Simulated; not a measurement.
**Rhenium, beta-Sn type under LDA: ground state and equation of state**

The plan for rhenium in the beta-Sn type structure: relax it, solve it on a dense k-mesh, switch on spin-orbit coupling, then scale the cell to 7 volumes from 88 to 112 % of the relaxed one and try a fit of the equation of state. The k-meshes are 13×13×9 for the relaxation; 24×24×12 for the dense run; 15×15×7 for spin-orbit coupling; 17×17×8 for the volumes.

Program: an electronic-structure code. Level of theory: DFT LDA (PW92), plane waves (420 eV) with PAW, scalar-relativistic; PBE-made PAW files. These are calculated values, not measurements.

## 1. Starting point

It takes space group I4_1/amd (No. 141, tetragonal). Conventional cell: a = 4.837 Å, b = 4.837 Å, c = 2.641 Å, α = 90.00°, β = 90.00°, γ = 90.00°. Re (site symmetry -4m2) is surrounded by 6 Re at 2.51 to 2.64 Å.

As a file:

```
CELL_PARAMETERS angstrom
-2.41861 2.41861 1.32056
2.41861 -2.41861 1.32056
2.41861 2.41861 -1.32056
ATOMIC_POSITIONS crystal
Re 0.00000 0.00000 0.00000
Re 0.75000 0.25000 0.50000
```

## 2. Relaxation of the cell

Input file input.yaml:

```yaml
crystal:
  lattice:
    - [-2.4186077807, 2.4186077807, 1.3205598483]
    - [2.4186077807, -2.4186077807, 1.3205598483]
    - [2.4186077807, 2.4186077807, -1.3205598483]
  atoms:
    - { symbol: Re, position: [0.0, 0.0, 0.0] }
    - { symbol: Re, position: [0.75, 0.25, 0.5] }
hamiltonian:
  xc: lda
  pseudopotentials:
    kind: paw
    paw:
      Re: "pseudopotentials/Re.paw"
basis:
  ecutwfc: 420
  fft_grid_basis: typed
kpoints:
  mp_grid: { grid: [13, 13, 9], shift: [0, 0, 0] }
magnetization:
  spin_polarized: false
scf:
  occupations: { method: fermi_dirac, width: 0.1 }
relax:
  max_steps: 60
  f_tol: 0.01
  cell: {}
```

Standard output:

```text
Warning: <dir> the record states the generating functional pbe (its physics header spells it `PBE`), which answers neither for hamiltonian.xc's functional nor for the lda family's — results may be inconsistent (PPs are generated against a specific XC)
Warning: crystal.symmetry: narrowed to the stabiliser of the k-point mesh — unitary ops 16 → 4; excluded 12 operations that carry a point of the 13×13×9 mesh (shift [0, 0, 0]) off the mesh (the run samples exactly the mesh kpoints.mp_grid names, as under crystal.symmetry.detect: false, and its converged state has the mesh's symmetry, not the crystal's; ε∞, the Born charges and the force constants of a linear response (`dielectric:` by the response, `phonons.method: dfpt`) are averaged over those of the crystal's operations that the state keeps within a tolerance, where `mesh_tensors`, `unaveraged_element` or `gamma_mean_max_change_ev_ang2` stands beside them; a row that `dielectric.field_direction` solves alone is averaged likewise, with nothing beside; a Γ-centred mesh of equal divisions is mapped onto itself by every operation and keeps the whole group, as does a half-shifted one under kpoints.further_shifts: images)
Warning: RAYON_NUM_THREADS=2 ignored (pool sized by the plan → 2); use --threads N
Engine: dft, x86_64-unknown-linux-gnu
Pseudopotentials: kind: paw
Pseudopotential: Re, paw, valence charge 15, recommended cutoff 420 eV (normal), <dir>
Functional definition: SPW92
  exchange = slater_x
  correlation = pw_c
Crystal: 2 atoms, lattice volume = 30.899 Å³
Basis set: ecut = 420 eV, 601 PW (Γ)
Bands: 19, of which v1, the nominal top of the filled ones, is band 15 counted from 1 (14 counted from 0)
Symmetry: 4 space group operations
k-points: 413 of 1521
Non-local potential: Re, projectors of the file, l = 0: 3, l = 1: 2, l = 2: 2, l = 3: 1
PAW form: soft (Blöchl's): semilocal exchange-correlation on the pseudo side does not see the compensation charge
PAW frozen core: Re, regenerated for the run's functional, and the local potential with it (the file was generated under x = pbe(κ = 0.804, μ = 0.2195149727645171), c = pbe(β = 0.06672455060314922))
PAW one-centre angular grid: Re, 590 points (default); XC on 64 Gauss nodes
Initial density: superposition of atomic densities (neutral atoms: chi_scale 0, normalization atom), corrected by the library's trained network
Initial wavefunctions: pseudopotential atomic-orbital guess
Functional: x = slater, c = lda
SCF iter   1: F=—  HF=-21213.107541 eV  |F-HF|=—  |Δ(HF+E_count)|=         —  Δρ=6.16e-3  dr2=4.04e-3  ethr=1.77e-3  ⟨swp⟩=5.1  Hψ=34909  notcnv=0
preconditioner: auto → Kerker (q_TF=auto, 2.715 Å⁻¹)  [metal: Δε(μ)=0.002 eV  Ē_g=5.727 eV  σ=0.100 eV  W_gap=0.00  n_scr=16 (ndim 8)  ℏωp=25.0 eV  f_vac=0.000  D(μ)=1.99/eV (n_scr^D=16)]
SCF iter   2: F=—  HF=-21213.107227 eV  |F-HF|=—  |Δ(HF+E_count)|=   3.14e-4  Δρ=3.56e-3  dr2=1.49e-3  ethr=1.35e-5  ⟨swp⟩=1.4  Hψ=11841  notcnv=0
SCF iter   3: F=—  HF=-21213.106876 eV  |F-HF|=—  |Δ(HF+E_count)|=   3.52e-4  Δρ=3.76e-4  dr2=2.38e-5  ethr=4.97e-6  ⟨swp⟩=2.4  Hψ=14210  notcnv=0
SCF iter   4: F=—  HF=-21213.106870 eV  |F-HF|=—  |Δ(HF+E_count)|=   6.12e-6  Δρ=6.99e-5  dr2=6.91e-7  ethr=7.92e-8  ⟨swp⟩=2.1  Hψ=14100  notcnv=0
iter 5 did not close the SCF: its close was put off for the readings that it lacked (scf_convergence_deferred on its scf_iter line)
SCF iter   5: F=-21213.106869 eV  HF=-21213.106869 eV  |F-HF|=1.64e-10  |Δ(HF+E_count)|=   1.52e-7  Δρ=1.51e-5  dr2=3.13e-8  ethr=2.30e-9  ⟨swp⟩=2.1  Hψ=12805  notcnv=0
SCF iter   6: F=-21213.106869 eV  HF=-21213.106869 eV  |F-HF|=0.00e0  |Δ(HF+E_count)|=   2.04e-9  Δρ=1.33e-6  dr2=2.58e-10  ethr=1.04e-10  ⟨swp⟩=2.1  Hψ=24311  notcnv=0
SCF 1 converged in 6 iterations: F = -21213.106869 eV  dr2 = 2.58e-10
relax step   1: F+E_penalty+E_count = -21213.10686936 eV  Δ(F+E_penalty+E_count) = +0.000e0 eV  max|allowed force component| = 9.215e-3 eV/Å  Δτ_max = 0.0000 Å  P = +7.518 GPa  Ω = 30.899 Å³  (6 SCF iters, dr2 threshold 1.00e-7 eV, accepted)
[... from here on, the SCF cycles and remarks between the steps are left out ...]
relax step   2: F+E_penalty+E_count = -21213.17021066 eV  Δ(F+E_penalty+E_count) = -6.334e-2 eV  max|allowed force component| = 5.129e-3 eV/Å  Δτ_max = 0.0005 Å  P = -8.322 GPa  Ω = 32.453 Å³  energy of the carried Pulay correction = -9.737e-4 eV  (6 SCF iters, dr2 threshold 2.00e-7 eV, accepted)
relax step   3: F+E_penalty+E_count = -21213.19360794 eV  Δ(F+E_penalty+E_count) = -2.340e-2 eV  max|allowed force component| = 5.001e-3 eV/Å  Δτ_max = 0.0001 Å  P = -1.506 GPa  Ω = 31.716 Å³  energy of the carried Pulay correction = -5.104e-4 eV  (6 SCF iters, dr2 threshold 2.00e-7 eV, accepted)
relax step   4: F+E_penalty+E_count = -21213.19487641 eV  Δ(F+E_penalty+E_count) = -1.268e-3 eV  max|allowed force component| = 5.342e-3 eV/Å  Δτ_max = 0.0002 Å  P = +0.107 GPa  Ω = 31.555 Å³  energy of the carried Pulay correction = -4.072e-4 eV  (6 SCF iters, dr2 threshold 2.00e-7 eV, accepted)
relax step   5: F+E_penalty+E_count = -21213.20177112 eV  Δ(F+E_penalty+E_count) = -6.895e-3 eV  max|allowed force component| = 7.570e-3 eV/Å  Δτ_max = 0.0006 Å  P = +2.797 GPa  Ω = 31.275 Å³  energy of the carried Pulay correction = -2.272e-4 eV  (6 SCF iters, dr2 threshold 2.00e-7 eV, accepted)
relax step   6: F+E_penalty+E_count = -21213.27344681 eV  Δ(F+E_penalty+E_count) = -7.168e-2 eV  max|allowed force component| = 5.529e-5 eV/Å  Δτ_max = 0.0012 Å  P = +7.729 GPa  Ω = 30.643 Å³  energy of the carried Pulay correction = +1.860e-4 eV  (6 SCF iters, dr2 threshold 2.00e-7 eV, accepted)
relax step   7: F+E_penalty+E_count = -21213.48474516 eV  Δ(F+E_penalty+E_count) = -2.113e-1 eV  max|allowed force component| = 1.537e-2 eV/Å  Δτ_max = 0.0009 Å  P = +5.539 GPa  Ω = 30.420 Å³  energy of the carried Pulay correction = +3.326e-4 eV  (6 SCF iters, dr2 threshold 2.00e-7 eV, accepted)
relax step   8: F+E_penalty+E_count = -21213.78088925 eV  Δ(F+E_penalty+E_count) = -2.961e-1 eV  max|allowed force component| = 2.563e-2 eV/Å  Δτ_max = 0.0007 Å  P = +3.941 GPa  Ω = 30.019 Å³  energy of the carried Pulay correction = +5.995e-4 eV  (6 SCF iters, dr2 threshold 2.00e-7 eV, accepted)
relax step   9: F+E_penalty+E_count = -21214.14036210 eV  Δ(F+E_penalty+E_count) = -3.595e-1 eV  max|allowed force component| = 1.422e-2 eV/Å  Δτ_max = 0.0005 Å  P = +4.508 GPa  Ω = 29.404 Å³  energy of the carried Pulay correction = +1.015e-3 eV  (6 SCF iters, dr2 threshold 2.00e-7 eV, accepted)
relax step  10: F+E_penalty+E_count = -21214.44673000 eV  Δ(F+E_penalty+E_count) = -3.064e-1 eV  max|allowed force component| = 1.405e-2 eV/Å  Δτ_max = 0.0009 Å  P = +8.039 GPa  Ω = 28.658 Å³  energy of the carried Pulay correction = +1.531e-3 eV  (6 SCF iters, dr2 threshold 2.00e-7 eV, accepted)
relax step  11: F+E_penalty+E_count = -21214.55858295 eV  Δ(F+E_penalty+E_count) = -1.119e-1 eV  max|allowed force component| = 1.119e-1 eV/Å  Δτ_max = 0.0361 Å  P = +2.622 GPa  Ω = 28.659 Å³  energy of the carried Pulay correction = +1.532e-3 eV  (6 SCF iters, dr2 threshold 2.00e-7 eV, accepted)
relax step  12: F+E_penalty+E_count = -21214.65390449 eV  Δ(F+E_penalty+E_count) = -9.532e-2 eV  max|allowed force component| = 2.748e-1 eV/Å  Δτ_max = 0.0630 Å  P = -2.897 GPa  Ω = 28.773 Å³  energy of the carried Pulay correction = +1.451e-3 eV  (6 SCF iters, dr2 threshold 2.00e-7 eV, accepted)
relax step  13: F+E_penalty+E_count = -21214.79749147 eV  Δ(F+E_penalty+E_count) = -1.436e-1 eV  max|allowed force component| = 1.927e-1 eV/Å  Δτ_max = 0.0741 Å  P = -7.157 GPa  Ω = 28.728 Å³  energy of the carried Pulay correction = +1.479e-3 eV  (6 SCF iters, dr2 threshold 2.00e-7 eV, accepted)
relax step  14: F+E_penalty+E_count = -21214.82650569 eV  Δ(F+E_penalty+E_count) = -2.901e-2 eV  max|allowed force component| = 5.221e-2 eV/Å  Δτ_max = 0.0749 Å  P = +2.388 GPa  Ω = 27.836 Å³  energy of the carried Pulay correction = +2.113e-3 eV  (6 SCF iters, dr2 threshold 2.00e-7 eV, accepted)
relax step  15: F+E_penalty+E_count = -21214.84472992 eV  Δ(F+E_penalty+E_count) = -1.822e-2 eV  max|allowed force component| = 8.502e-2 eV/Å  Δτ_max = 0.0422 Å  P = +1.533 GPa  Ω = 28.100 Å³  energy of the carried Pulay correction = +1.925e-3 eV  (6 SCF iters, dr2 threshold 2.00e-7 eV, accepted)
relax step  16: F+E_penalty+E_count = -21214.85020709 eV  Δ(F+E_penalty+E_count) = -5.477e-3 eV  max|allowed force component| = 1.205e-2 eV/Å  Δτ_max = 0.0232 Å  P = -0.084 GPa  Ω = 28.129 Å³  energy of the carried Pulay correction = +1.902e-3 eV  (6 SCF iters, dr2 threshold 2.00e-7 eV, accepted)
relax step  17: F+E_penalty+E_count = -21214.85034877 eV  Δ(F+E_penalty+E_count) = -1.417e-4 eV  max|allowed force component| = 1.269e-4 eV/Å  Δτ_max = 0.0033 Å  P = -0.038 GPa  Ω = 28.141 Å³  energy of the carried Pulay correction = +1.894e-3 eV  (6 SCF iters, dr2 threshold 2.00e-7 eV, accepted)
relax step  18: F+E_penalty+E_count = -21214.85035257 eV  Δ(F+E_penalty+E_count) = -3.804e-6 eV  max|allowed force component| = 9.250e-5 eV/Å  Δτ_max = 0.0001 Å  P = +0.015 GPa  Ω = 28.137 Å³  energy of the carried Pulay correction = +1.897e-3 eV  (6 SCF iters, dr2 threshold 1.06e-8 eV, accepted)
relax step  19: F+E_penalty+E_count = -21215.13669101 eV  Δ(F+E_penalty+E_count) = -2.863e-1 eV  max|allowed force component| = 6.039e-2 eV/Å  Δτ_max = 0.0000 Å  P = +10.362 GPa  Ω = 28.137 Å³  stress off target by 2.94e1 GPa  SCF on the basis re-selected at this cell (its energy is not comparable with the rows above)  (6 SCF iters)
relax step  20: F+E_penalty+E_count = -21215.28500186 eV  Δ(F+E_penalty+E_count) = -1.483e-1 eV  max|allowed force component| = 1.912e-2 eV/Å  Δτ_max = 0.0362 Å  P = +4.492 GPa  Ω = 28.397 Å³  energy of the carried Pulay correction = -1.816e-4 eV  (6 SCF iters, dr2 threshold 2.00e-7 eV, accepted)
relax step  21: F+E_penalty+E_count = -21215.32057184 eV  Δ(F+E_penalty+E_count) = -3.557e-2 eV  max|allowed force component| = 5.122e-2 eV/Å  Δτ_max = 0.0325 Å  P = +2.717 GPa  Ω = 28.476 Å³  energy of the carried Pulay correction = -2.228e-4 eV  (6 SCF iters, dr2 threshold 2.00e-7 eV, accepted)
relax step  22: F+E_penalty+E_count = -21215.32584296 eV  Δ(F+E_penalty+E_count) = -5.271e-3 eV  max|allowed force component| = 2.246e-3 eV/Å  Δτ_max = 0.0160 Å  P = +0.429 GPa  Ω = 28.635 Å³  energy of the carried Pulay correction = -3.477e-4 eV  (6 SCF iters, dr2 threshold 2.00e-7 eV, accepted)
relax step  23: F+E_penalty+E_count = -21215.32588740 eV  Δ(F+E_penalty+E_count) = -4.444e-5 eV  max|allowed force component| = 3.557e-4 eV/Å  Δτ_max = 0.0012 Å  P = -0.044 GPa  Ω = 28.668 Å³  energy of the carried Pulay correction = -3.727e-4 eV  (6 SCF iters, dr2 threshold 2.00e-7 eV, accepted)
relax step  24: F+E_penalty+E_count = -21215.32589081 eV  Δ(F+E_penalty+E_count) = -3.405e-6 eV  max|allowed force component| = 2.827e-5 eV/Å  Δτ_max = 0.0001 Å  P = -0.000 GPa  Ω = 28.665 Å³  energy of the carried Pulay correction = -3.704e-4 eV  (6 SCF iters, dr2 threshold 2.01e-8 eV, accepted)
relax step  25: F+E_penalty+E_count = -21215.32700434 eV  Δ(F+E_penalty+E_count) = -1.114e-3 eV  max|allowed force component| = 1.820e-4 eV/Å  Δτ_max = 0.0000 Å  P = +0.057 GPa  Ω = 28.665 Å³  stress off target by 1.83e-1 GPa  SCF on the basis re-selected at this cell (its energy is not comparable with the rows above)  (9 SCF iters)
relax step  26: F+E_penalty+E_count = -21215.32700765 eV  Δ(F+E_penalty+E_count) = -3.310e-6 eV  max|allowed force component| = 5.138e-5 eV/Å  Δτ_max = 0.0001 Å  P = +0.001 GPa  Ω = 28.669 Å³  energy of the carried Pulay correction = -3.002e-6 eV  (6 SCF iters, dr2 threshold 8.39e-8 eV, accepted)
relax step  27: F+E_penalty+E_count = -21215.32701253 eV  Δ(F+E_penalty+E_count) = -4.884e-6 eV  max|allowed force component| = 5.241e-5 eV/Å  Δτ_max = 0.0000 Å  P = +0.001 GPa  Ω = 28.669 Å³  stress off target by 2.78e-3 GPa  SCF on the basis re-selected at this cell (its energy is not comparable with the rows above)  (7 SCF iters)
basis re-selected at this cell: Δ(F+E_penalty+E_count) = -4.884e-6 eV, ΔP = -0.000 GPa vs the last step (what re-selecting the basis moved, of the pressure what is left beyond the Pulay correction that the steps carried, after the strain that the cell walked since its last selection, with what the two solves' SCF thresholds leave and, on support functions, any second-order correction that the steps lacked; it is no measure of the basis error at this ecutwfc). This SCF's stress stands 2.78e-3 GPa from its target on what of the cell is left free (relax.cell.stress_tol is 5.00e-2 GPa) and its largest allowed force component is 5.24e-5 eV/Å (relax.f_tol is 1.00e-2 eV/Å): within both
SCF converged after 7 iterations
Free energy (F): -21215.327013 eV
Harris-Foulkes:  -21215.327013 eV  (|F-HF|=3.64e-12)
Internal energy: -21215.274501 eV  (E = F + TS)
E sigma→0 (E₀):  -21215.300757 eV
Entropy (-TS):   -0.052511 eV (-26.256 meV/atom)
Fermi energy:    24.362952 eV
--- Per-component energies (eV) ---
  E_band       = -132.237089
  E_kinetic    = 1087.568056
  E_local      = -1485.451335  (includes V_loc(G=0)·N_el)
  E_nonlocal   = 107.913664
  E_hartree    = 533.272911
  E_xc         = -803.417506
  E_vxc        = -611.502439  (∫ρ·V_xc dr)
  E_paw        = -16803.830027  (= ΣΔE_a)
  E_vpaw       = -297.310696  (= ΣTr[D̂ρ^β])
  E_aug_tail   = -0.000160  (compensation charges beyond the density's cutoff)
  E_ewald      = -3851.968256
  E_core_change = 0.638152  (= ΣΔE_core)
  E_smearing   = -0.052511  (= −TS)
  E_closure    = 0.000000  (closes the sum)
  Σ components = -21215.327013   (vs F -21215.327013, Δ=0.00e0)
--- Forces (eV/Å), atoms counted from 1 ---
  atom   1  Re    -0.00005241     0.00005241     0.00000000
  atom   2  Re     0.00005241    -0.00005241     0.00000000
  max |Σ_I F_I| component: 0.00e0 eV/Å
--- Stress (GPa, compression-positive) ---
        0.001144       0.000951      -0.001086
        0.000951       0.001144      -0.001086
       -0.001086      -0.001086      -0.000678
  P = ⅓ Tr σ = 0.0005 GPa (0.005 kbar)
--- Relaxed structure (24 steps of the walk, 24 accepted, 3 SCFs on fresh bases) ---
  F+E_penalty+E_count = -21215.32701253 eV   max|allowed force component| = 5.241e-5 eV/Å   (the final SCF, on the basis selected at the relaxed cell)
  cell:  # Å, volume = 28.6691 Å³
    - [-1.8408856412118337, 1.5122729732772149, 1.3496421505728706]
    - [1.5122729732772149, -1.8408856412118337, 1.3496421505728706]
    - [3.405040912026401, 3.405040912026401, -1.9514968537326003]
  atoms:
    - { symbol: Re, position: [-0.04173494436692764, 0.04173494436692764, 0.0] }
    - { symbol: Re, position: [0.7917349443669275, 0.20826505563307246, 0.4999999999999999] }
```

It took 61 s on 2 threads of AMD EPYC 9R45 (Zen 5), shared host; peak memory 0.52 GiB.

Step by step:

```csv
step,energy change (meV/atom),largest force (eV/Å),pressure (GPa),volume (Å³/atom)
1,0.00,0.0092,7.52,15.450
2,-31.67,0.0051,-8.32,16.226
3,-43.37,0.0050,-1.51,15.858
4,-44.00,0.0053,0.11,15.777
5,-47.45,0.0076,2.80,15.637
6,-83.29,0.0001,7.73,15.321
7,-188.94,0.0154,5.54,15.210
8,-337.01,0.0256,3.94,15.009
9,-516.75,0.0142,4.51,14.702
10,-669.93,0.0141,8.04,14.329
11,-725.86,0.1119,2.62,14.330
12,-773.52,0.2748,-2.90,14.386
13,-845.31,0.1927,-7.16,14.364
14,-859.82,0.0522,2.39,13.918
15,-868.93,0.0850,1.53,14.050
16,-871.67,0.0121,-0.08,14.065
17,-871.74,0.0001,-0.04,14.070
18,-871.74,0.0001,0.01,14.068
19,-1014.91,0.0604,10.36,14.068
20,-1089.07,0.0191,4.49,14.199
21,-1106.85,0.0512,2.72,14.238
22,-1109.49,0.0022,0.43,14.318
23,-1109.51,0.0004,-0.04,14.334
24,-1109.51,0.0000,0.00,14.333
25,-1110.07,0.0002,0.06,14.333
26,-1110.07,0.0001,0.00,14.335
27,-1110.07,0.0001,0.00,14.335
```

Steps that repeat a cell are solved on a basis chosen anew, so their changes of energy are no gain of the relaxation.

Changes in the cell that was computed:

|  | before | after | change |
| --- | --- | --- | --- |
| a (Å) | 3.666 | 2.738 | -25.3 % |
| b (Å) | 3.666 | 2.738 | -25.3 % |
| c (Å) | 3.666 | 5.196 | +41.7 % |
| α (°) | 97.45 | 105.29 | +8.0 % |
| β (°) | 97.45 | 105.29 | +8.0 % |
| γ (°) | 137.78 | 119.98 | -12.9 % |
| volume (Å³/atom) | 15.450 | 14.335 | -7.2 % |
| shortest distance (Å) | 2.507 | 2.715 | +8.3 % |
| space group (spins left aside) | I4_1/amd | P6_3/mmc | changed |

[end of part 1 of 3]
